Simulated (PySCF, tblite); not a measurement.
# C5H4BF2N: excited states, first hyperpolarisability

What do calculations give for the excited states, first hyperpolarisability of C5H4BF2N (`FB(F)c1ccccn1`)?

Programs: tblite 0.8.0 and PySCF 2.14.0, with routines of our own; each step states its level. All values are computed. Atoms count from 0.

## 1. The starting structure

13 atoms, charge 0, multiplicity 1; geometry from: force field or distance geometry start.

## 2. Optimising the geometry with GFN2-xTB

What the job is given:

```
{"job": {"kind": "relax", "xc": "GFN2-xTB", "basis": "xTB"}, "charge": 0, "multiplicity": 1}
F      3.133700    -1.405800    -0.474800
B      2.423900    -0.148100    -0.284100
F      3.189600     1.077700    -0.226600
C      0.871100    -0.134500    -0.117000
C      0.174200     1.057600     0.093600
C     -1.218800     1.026700     0.227500
C     -1.889800    -0.189500     0.175300
C     -1.157100    -1.364200    -0.012000
N      0.193900    -1.321800    -0.153300
H      0.691300     2.007600     0.131000
H     -1.767600     1.945000     0.379200
H     -2.970300    -0.229700     0.291300
H     -1.678500    -2.320600    -0.048000
```

On the command line:

```bash
$ OMP_NUM_THREADS=1 python excited_run.py task.json out
```

The driver reads the jobs from task.json and runs them one after another.

The program printed:

```text
step      E/eV     max force
  0    -718.70422    3.826
  1    -719.15220    2.453
  2    -719.29425    3.262
  3    -719.38331    1.111
  4    -719.42249    0.394
  5    -719.44207    0.257
  6    -719.44447    0.160
  7    -719.44750    0.154
  8    -719.44905    0.126
  9    -719.45011    0.085
 10    -719.45042    0.039
 11    -719.45055    0.036
 12    -719.45065    0.031
 13    -719.45073    0.024
 14    -719.45078    0.017
 15    -719.45080    0.013
 16    -719.45082    0.014
 17    -719.45084    0.014
 18    -719.45085    0.012
 19    -719.45087    0.010
```

Along the way:

```tsv
step	energy from step 0 (eV)	largest force (eV/Å)
0	0.0000	3.8256
1	-0.4480	2.4525
2	-0.5900	3.2623
3	-0.6791	1.1107
4	-0.7183	0.3941
5	-0.7378	0.2570
6	-0.7403	0.1597
7	-0.7433	0.1542
8	-0.7448	0.1264
9	-0.7459	0.0846
10	-0.7462	0.0395
11	-0.7463	0.0362
12	-0.7464	0.0307
13	-0.7465	0.0240
14	-0.7466	0.0175
15	-0.7466	0.0125
16	-0.7466	0.0145
17	-0.7466	0.0139
18	-0.7466	0.0124
19	-0.7467	0.0099
```

Distances of close pairs at the start and the end, largest changes first:

```tsv
bond	before (Å)	after (Å)	change (Å)
F0–B1	1.457	1.312	-0.144
B1–F2	1.446	1.322	-0.125
C7–N8	1.359	1.315	-0.044
C3–N8	1.367	1.339	-0.029
C4–C5	1.400	1.385	-0.014
C6–H11	1.087	1.079	-0.009
C7–H12	1.090	1.082	-0.008
C6–C7	1.397	1.391	-0.006
```

The final coordinates are the input of the step that follows.

## 3. Harmonic vibrations with GFN2-xTB

What the job is given:

```
{"job": {"kind": "ir", "xc": "GFN2-xTB", "basis": "xTB"}, "charge": 0, "multiplicity": 1}
F      3.109993    -1.264528    -0.461788
B      2.399004    -0.177523    -0.274912
F      3.111748     0.934993    -0.237157
C      0.841915    -0.155698    -0.106839
C      0.158852     1.051344     0.087286
C     -1.218856     1.038727     0.231434
C     -1.879741    -0.176692     0.180368
C     -1.122040    -1.326648    -0.013899
N      0.185894    -1.321793    -0.153043
H      0.714265     1.975892     0.122029
H     -1.764104     1.959575     0.381001
H     -2.951630    -0.235561     0.287597
H     -1.589688    -2.301601    -0.059806
```

The program printed:

```text
mode    cm-1     km/mol
  1      46.9      0.60
  2     113.4      0.05
  3     122.9      0.33
  4     309.4      5.31
  5     330.4      2.68
  6     367.5     12.38
  7     393.6      3.20
  8     533.6     30.48
  9     557.6     98.60
 10     596.2      2.77
 11     712.8      2.34
 12     717.4      0.05
 13     757.1      2.22
 14     899.8      0.10
 15     922.5      0.28
 16     938.5      0.03
 17     995.4     21.94
 18    1088.3      2.33
 19    1109.7     27.67
 20    1125.3     36.02
 21    1165.8      1.78
 22    1238.3     29.05
 23    1261.3    295.17
 24    1280.3    145.55
 25    1311.4    378.16
 26    1396.2      8.57
 27    1433.1     62.13
 28    1547.5     14.90
 29    1568.7      2.58
 30    3058.2     21.86
 31    3072.9     18.40
 32    3095.8     31.66
 33    3097.6     19.24
```

Which atoms move in the most intense modes:

```tsv
cm⁻¹	km/mol	atoms
534	30.5	F2 27 %, F0 25 %, B1 17 %, C6 10 %
558	98.6	B1 58 %, C3 10 %
1125	36.0	H11 34 %, H10 15 %, C3 12 %
1261	295.2	B1 39 %, C3 15 %, F2 11 %
1280	145.6	B1 30 %, N8 15 %
1311	378.2	B1 51 %, F0 14 %, C3 11 %
1433	62.1	C3 23 %, C7 18 %, C4 15 %, H12 11 %
3096	31.7	H9 52 %, H11 40 %
```

## 4. Excited states: TDA B3LYP/aug-cc-pVDZ

Settings changed since step 3:

```diff
@@ -1,2 +1,2 @@
-{"job": {"kind": "ir", "xc": "GFN2-xTB", "basis": "xTB"}, "charge": 0, "multiplicity": 1}
+{"job": {"kind": "states", "xc": "B3LYP", "basis": "aug-cc-pVDZ", "tda": true, "soc": true, "nstates": 5, "ntriplets": 4, "nquad": 4}, "charge": 0, "multiplicity": 1}
 F      3.109993    -1.264528    -0.461788
```

Method: TDA B3LYP/aug-cc-pVDZ excited states, vertical, gas phase, spin-orbit mean-field couplings.

The program printed:

```text
coarse grid: 12232 points
cycle   1  E = -472.3074009811  dE =  1.511e+00  |g| = 6.589e-01  |ddm| = 1.890e+01
cycle   2  E = -472.2197237660  dE =  8.768e-02  |g| = 1.006e+00  |ddm| = 4.512e+00
cycle   3  E = -472.3888238379  dE = -1.691e-01  |g| = 7.701e-02  |ddm| = 2.050e+00
cycle   4  E = -472.3897804384  dE = -9.566e-04  |g| = 4.465e-02  |ddm| = 4.172e-01
cycle   5  E = -472.3902381635  dE = -4.577e-04  |g| = 1.398e-02  |ddm| = 1.402e-01
cycle   6  E = -472.3902845953  dE = -4.643e-05  |g| = 5.259e-03  |ddm| = 5.195e-02
cycle   7  E = -472.3902915538  dE = -6.958e-06  |g| = 9.039e-04  |ddm| = 1.484e-02
final grid: 122936 points
cycle   8  E = -472.4052309912  dE = -6.019e-05  |g| = 5.542e-03  |ddm| = 4.499e-01
cycle   9  E = -472.4052234240  dE =  7.567e-06  |g| = 7.855e-03  |ddm| = 5.145e-02
cycle  10  E = -472.4052386718  dE = -1.525e-05  |g| = 1.633e-03  |ddm| = 2.355e-02
cycle  11  E = -472.4052393222  dE = -6.504e-07  |g| = 3.502e-04  |ddm| = 5.054e-03
cycle  12  E = -472.4052393517  dE = -2.954e-08  |g| = 1.060e-04  |ddm| = 1.102e-03
cycle  13  E = -472.4052393541  dE = -2.381e-09  |g| = 4.576e-05  |ddm| = 4.294e-04
cycle  14  E = -472.4052393547  dE = -5.609e-10  |g| = 1.096e-05  |ddm| = 1.399e-04
converged SCF energy = -472.4052393547

Singlet excitations
state   eV       nm        f     d(h-e)  d(exc)  Lambda  PR(NTO)  |dmu|/D   mu/D   main configurations
  1   4.0329   307.4   0.00276   1.020   2.776   0.477   1.003    2.263    4.223   H->L 0.99
  2   4.8022   258.2   0.00233   1.228   2.731   0.469   1.004    2.596    1.828   H->L+1 0.99
  3   5.3400   232.2   0.06236   0.288   2.761   0.740   1.697    0.764    4.519   H-1->L 0.47, H-2->L 0.22, H-1->L+1 0.16
  4   6.0273   205.7   0.16471   0.933   3.040   0.716   1.547    2.287    5.977   H-1->L 0.35, H-2->L 0.35, H-1->L+1 0.23
  5   6.1855   200.4   0.00787   2.171   4.818   0.214   1.020                     H->L+2 0.96

Triplet excitations (Tamm-Dancoff)
state   eV     d(h-e)  d(exc)  Lambda  PR(NTO)   main configurations
  1   3.5086   0.918   2.633   0.474   1.007   H->L 0.89, H->L+1 0.09
  2   3.9646   0.407   2.667   0.730   1.127   H-1->L 0.81
  3   4.4627   1.157   2.725   0.469   1.012   H->L+1 0.89, H->L 0.10
  4   4.5870   0.289   2.587   0.742   1.053   H-2->L 0.54, H-1->L 0.16, H-2->L+1 0.14
S1 - T1 = 0.5243 eV

Spin-orbit couplings |<S|Hso|T>| (cm-1)
             T1       T2       T3       T4
S0       19.952    0.048   13.108    0.038
S1        0.471    3.563    0.250    8.144
S2        0.361    1.676    0.211    4.512
S3        4.211    0.026    5.032    0.015
S4        6.639    0.013    1.696    0.005
S5        2.157    0.012    1.020    0.009
T1 sublevels (cm-1): 0.000 0.001 0.024   radiative rates (1/s): 0.0088 1.46 58.1
```

It took 61 s on 1 thread of Intel Xeon Platinum 8375C at 2.90GHz, shared host; peak memory 0.91 GiB.

From this job:

```tsv
quantity	value
S1 less T1	0.52 eV
```

The fields below are evaluated on a grid from the run's orbitals.

Frontier orbitals at B3LYP/aug-cc-pVDZ, with the share of their density that lies nearest to each atom:

```tsv
orbital	energy (eV)	lies on
HOMO	-7.33	N8 64 %; C3, C7 about 6 % each
LUMO	-2.05	B1 19 %; C3, C6 about 18 % each; N8 14 %
```

ELF in a plane through or near 13 of the atoms.

Ten even steps from ' ' (0.00) to '@' (1.00):
```
                                                        
                                                        
                                                        
                      ....        ::--                  
                    **@@@@++    ++@@@@@@--              
            ..      %%@@@@%%..  %%@@@@@@**              
        ::++****::  **@@@@%%++==%%@@@@%%..              
      ::++%%%%%%**  ..####..++%%..==##::                
      --##%%******....++##::++##..####--==****--        
      ::++##%%%%--==##++%%%%--::**##--##@@@@@@%%        
            ::..@@==@@::::++..  ++--**%%@@@@@@@@..      
        --++####::==##++%%%%**++**@@##**%%@@@@**        
      --**%%--++##..  --##@@==**##--==      ..          
      ::**%%##%%##..  ##@@%%##++==%%%%==                
        ::==****==    ##@@@@==..%%@@@@@@--              
            ....      ++##**..  ##@@@@@@==              
                        ..      ::####--                
                                                        
                                                        
                                                        
```
The map spans 11.5 Å across and 9.7 Å up, centred on the molecule. Atoms in the plane (x, y in Å): F0 (-3.1, -1.4), B1 (-2.4, -0.3), F2 (-3.2, 0.8), C3 (-0.8, -0.2), C4 (-0.2, 1.1), C5 (1.2, 1.1), C6 (1.9, -0.1), C7 (1.2, -1.3), N8 (-0.2, -1.3), H9 (-0.8, 2.0), H10 (1.7, 2.0), H11 (3.0, -0.1), H12 (1.7, -2.3).

On the surface of density 0.002 e/bohr³ the electrostatic potential runs from -1.57 V near N8 to 1.46 V near B1.

## 5. First hyperpolarisability: quadratic response PBE0/aug-cc-pVDZ

Settings changed since step 4:

```diff
@@ -1,2 +1,2 @@
-{"job": {"kind": "states", "xc": "B3LYP", "basis": "aug-cc-pVDZ", "tda": true, "soc": true, "nstates": 5, "ntriplets": 4, "nquad": 4}, "charge": 0, "multiplicity": 1}
+{"job": {"kind": "beta", "xc": "PBE0", "basis": "aug-cc-pVDZ", "wavelengths": [1064, 800]}, "charge": 0, "multiplicity": 1}
 F      3.109993    -1.264528    -0.461788
```

Method: quadratic response PBE0/aug-cc-pVDZ first hyperpolarisability, Taylor convention, gas phase.

The program printed:

```text
coarse grid: 12232 points
cycle   1  E = -471.8105740069  dE =  1.570e+00  |g| = 6.019e-01  |ddm| = 1.511e+01
cycle   2  E = -471.7596800022  dE =  5.089e-02  |g| = 8.478e-01  |ddm| = 3.528e+00
cycle   3  E = -471.8790597027  dE = -1.194e-01  |g| = 6.245e-02  |ddm| = 1.645e+00
cycle   4  E = -471.8796199297  dE = -5.602e-04  |g| = 3.936e-02  |ddm| = 2.961e-01
cycle   5  E = -471.8799807737  dE = -3.608e-04  |g| = 1.118e-02  |ddm| = 1.179e-01
cycle   6  E = -471.8800109062  dE = -3.013e-05  |g| = 4.177e-03  |ddm| = 3.969e-02
cycle   7  E = -471.8800153713  dE = -4.465e-06  |g| = 6.448e-04  |ddm| = 1.153e-02
final grid: 122936 points
cycle   8  E = -471.8895483218  dE = -5.997e-05  |g| = 6.555e-03  |ddm| = 4.021e-01
cycle   9  E = -471.8895437897  dE =  4.532e-06  |g| = 7.970e-03  |ddm| = 5.697e-02
cycle  10  E = -471.8895596347  dE = -1.584e-05  |g| = 1.584e-03  |ddm| = 2.388e-02
cycle  11  E = -471.8895602036  dE = -5.689e-07  |g| = 4.332e-04  |ddm| = 4.376e-03
cycle  12  E = -471.8895602500  dE = -4.637e-08  |g| = 9.461e-05  |ddm| = 1.147e-03
cycle  13  E = -471.8895602517  dE = -1.717e-09  |g| = 4.532e-05  |ddm| = 3.752e-04
cycle  14  E = -471.8895602522  dE = -5.452e-10  |g| = 6.850e-06  |ddm| = 1.322e-04
converged SCF energy = -471.8895602522

Lowest singlets (eV, f): 4.0844 0.0020  4.8738 0.0015  5.3398 0.0816

First hyperpolarisability (au)
process     nm      |vector|   parallel      HRS      DR
static         -       47.26      23.18      45.37   1.804
shg       1064.0       84.39      43.68      60.91   2.125
eope      1064.0       57.82      29.05          -       -
shg        800.0      127.87      67.45      79.22   2.454
eope       800.0       67.07      34.16          -       -
```

Wall time 58 s (1 thread of Intel Xeon Platinum 8375C at 2.90GHz, shared host); peak memory 0.85 GiB.

## 6. Outcome

```
                                              quantity                                             value
             strongest single infrared mode (GFN2-xTB)                             1311 cm⁻¹, 378 km/mol
                          zero-point energy (GFN2-xTB)                                     53.1 kcal/mol
            S1 less T1 (step 4, TDA B3LYP/aug-cc-pVDZ)                                           0.52 eV
                 surface potential, least and greatest                                -1.57 V and 1.46 V
β vector (step 5, quadratic response PBE0/aug-cc-pVDZ)  static 47, SHG 1064.0 nm 84, SHG 800.0 nm 128 au
```

What this shows: No mode is imaginary among the 33: a minimum at this level. The strongest single mode, at 1311 cm⁻¹, moves mainly B1. Unscaled tight-binding wavenumbers are off by several per cent, some by more. Its intensities can rank the bands wrongly. In step 4, the number of triplets below S1 is 2, and the largest singlet-triplet spin-orbit coupling is S0–T1, 19.95 cm⁻¹. By nearest atom (B3LYP/aug-cc-pVDZ), the HOMO sits on N8 64 %; C3, C7 about 6 % each and the LUMO on B1 19 %; C3, C6 about 18 % each. β grows from 47 au (static) to 128 au for doubling at 800.0 nm: normal dispersion, which grows as twice the photon energy moves toward the bright states.
